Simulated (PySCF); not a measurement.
# AsH3 (SMILES [H][As]([H])[H]) at PBE/SBKJC (core potential)

Aim: the vertical singlet–triplet gap of AsH3 at PBE/SBKJC (core potential), from 2 runs. 

The calculation is run with PySCF 2.14.0.

4 further runs of the same task are left out: 4 set aside as unsound or not needed.

## (1) Starting point

AsH3 has 4 atoms, charge 0, and is taken as a singlet. As SMILES, `[H][As]([H])[H]`. The shape comes from GFN2-xTB, which is rough for such elements, and wasn't checked as a minimum.

Bond lengths: As1–H2 1.496 Å, As1–H3 1.496 Å, As1–H4 1.496 Å. Angles: H2–As1–H3 89.4°, H2–As1–H4 89.3°, H3–As1–H4 89.1°.

## (2) A single-point energy at PBE/SBKJC (core potential)

The input, job.py:

```python
# AsH3
from pyscf import gto, dft

system = gto.Mole()
system.atom = 'As -0.004370 0.005540 0.655970; H 1.216520 -0.029700 -0.207950; H -0.582780 1.061080 -0.232340; H -0.629370 -1.036930 -0.215680'
system.spin = 0
system.max_memory = 1860
system.verbose = 4
system.charge = 0
system.ecp = {'As': 'sbkjc'}
system.basis = 'sbkjc'
system.build()

mf = dft.RKS(system, xc='pbe')
mf.conv_tol = 1e-10
mf.grids.level = 5
mf.kernel()
if not mf.converged:
    mf = mf.newton().run(mf.mo_coeff, mf.mo_occ)

etot = mf.e_tot
print('Final energy', etot)
```

Command:

```
OMP_NUM_THREADS=1 python job.py
```

The program printed:

```text
PySCF version 2.14.0

[INPUT] num. atoms = 4
[INPUT] num. electrons = 8
[INPUT] charge = 0
[INPUT] spin (= nelec alpha-beta = 2S) = 0
[INPUT] symmetry False subgroup None
[INPUT] Mole.unit = angstrom
[INPUT] Symbol           X                Y                Z      unit          X                Y                Z       unit  Magmom
[INPUT]  1 As    -0.004370000000   0.005540000000   0.655970000000 AA   -0.008258103164   0.010469082730   1.239603645931 Bohr   0.0
[INPUT]  2 H      1.216520000000  -0.029700000000  -0.207950000000 AA    2.298889625056  -0.056124865900  -0.392968547603 Bohr   0.0
[INPUT]  3 H     -0.582780000000   1.061080000000  -0.232340000000 AA   -1.101294590874   2.005150596253  -0.439058967781 Bohr   0.0
[INPUT]  4 H     -0.629370000000  -1.036930000000  -0.215680000000 AA   -1.189336931018  -1.959513710345  -0.407576130546 Bohr   0.0

[... 59 lines left out ...]
converged SCF energy = -7.96385531678079
Final energy -7.963855316780789
```

Wall time 1.6 s (1 thread of Intel Xeon Platinum 8375C at 2.90GHz (Ice Lake), shared host); peak memory 0.16 GiB.

## (3) The triplet

The input, input.py:

```python
from pyscf import gto, dft

mol = gto.Mole()
mol.atom = 'As -0.004370 0.005540 0.655970; H 1.216520 -0.029700 -0.207950; H -0.582780 1.061080 -0.232340; H -0.629370 -1.036930 -0.215680'
mol.verbose = 3
mol.ecp = {'As': 'sbkjc'}
mol.basis = 'sbkjc'
mol.max_memory = 1860
mol.spin = 2
mol.build()

mf = dft.UKS(mol)
mf.xc = 'pbe'
mf.grids.level = 5
mf.conv_tol = 1e-10
mf.kernel()
if not mf.converged:
    mf = mf.newton().run(mf.mo_coeff, mf.mo_occ)

etot = mf.e_tot
print(f'total energy: {etot:.8f} hartree')
```

Command:

```
OMP_NUM_THREADS=1 python input.py
```

The program printed:

```text
WARN: HOMO 0.0376146326352936 >= LUMO -0.211839851450924

WARN: HOMO -0.0622625643813727 >= LUMO -0.309841655194241

WARN: HOMO -0.0386089014370286 >= LUMO -0.255311831536532

WARN: HOMO -0.0278515087372574 >= LUMO -0.245560122014436

WARN: HOMO -0.0273169957267957 >= LUMO -0.244067874535301

WARN: HOMO -0.0264423882125054 >= LUMO -0.2438329397007

WARN: HOMO -0.0268328290908505 >= LUMO -0.244003500421074

WARN: HOMO -0.0277893495169368 >= LUMO -0.243618474025262

WARN: HOMO -0.0294612376316322 >= LUMO -0.243838824216632

WARN: HOMO -0.0294135093913578 >= LUMO -0.243453772966237

WARN: HOMO -0.029479115959924 >= LUMO -0.24353411150759

WARN: HOMO -0.0294809339791006 >= LUMO -0.243542235719831

WARN: HOMO -0.0294488506297549 >= LUMO -0.243524084703749

WARN: HOMO -0.0294693545383261 >= LUMO -0.243521513936451

WARN: HOMO -0.0294321246283782 >= LUMO -0.243550823844003

WARN: HOMO -0.0294135320483254 >= LUMO -0.243554118887276

WARN: HOMO -0.0293950309930497 >= LUMO -0.243585233960812

WARN: HOMO -0.029361145606132 >= LUMO -0.243623203048223

WARN: HOMO -0.0293732084448564 >= LUMO -0.243613880017787

WARN: HOMO -0.0293698726412427 >= LUMO -0.243617643971753

WARN: HOMO -0.0293705039287585 >= LUMO -0.243616767364535

WARN: HOMO -0.0293705034383756 >= LUMO -0.243616692765738

WARN: HOMO -0.0293705386525935 >= LUMO -0.243616739948091

converged SCF energy = -7.72485328531786  <S^2> = 2.0020677  2S+1 = 3.0013781
total energy: -7.72485329 hartree
```

It took 4.8 s on 1 thread of Intel Xeon Platinum 8375C at 2.90GHz (Ice Lake), shared host; peak memory 0.18 GiB.

## (4) What came out

Level: PBE/SBKJC (core potential).

| quantity | value |
| --- | --- |
| singlet: total energy | -7.96386 Eh |
| singlet: dipole moment | 1.65 D |
| singlet: HOMO energy | -6.70 eV |
| singlet: LUMO energy | 0.25 eV |
| singlet: HOMO–LUMO gap | 6.95 eV |
| triplet: total energy | -7.72485 Eh |
| triplet: dipole moment | 0.59 D |
| triplet: HOMO energy (highest over α and β) | -0.80 eV |
| triplet: ⟨S²⟩ | 2.002 |
| vertical energy of the triplet above the singlet | 6.504 eV |

At this shape the triplet lies 6.50 eV (627 kJ/mol) above the singlet.
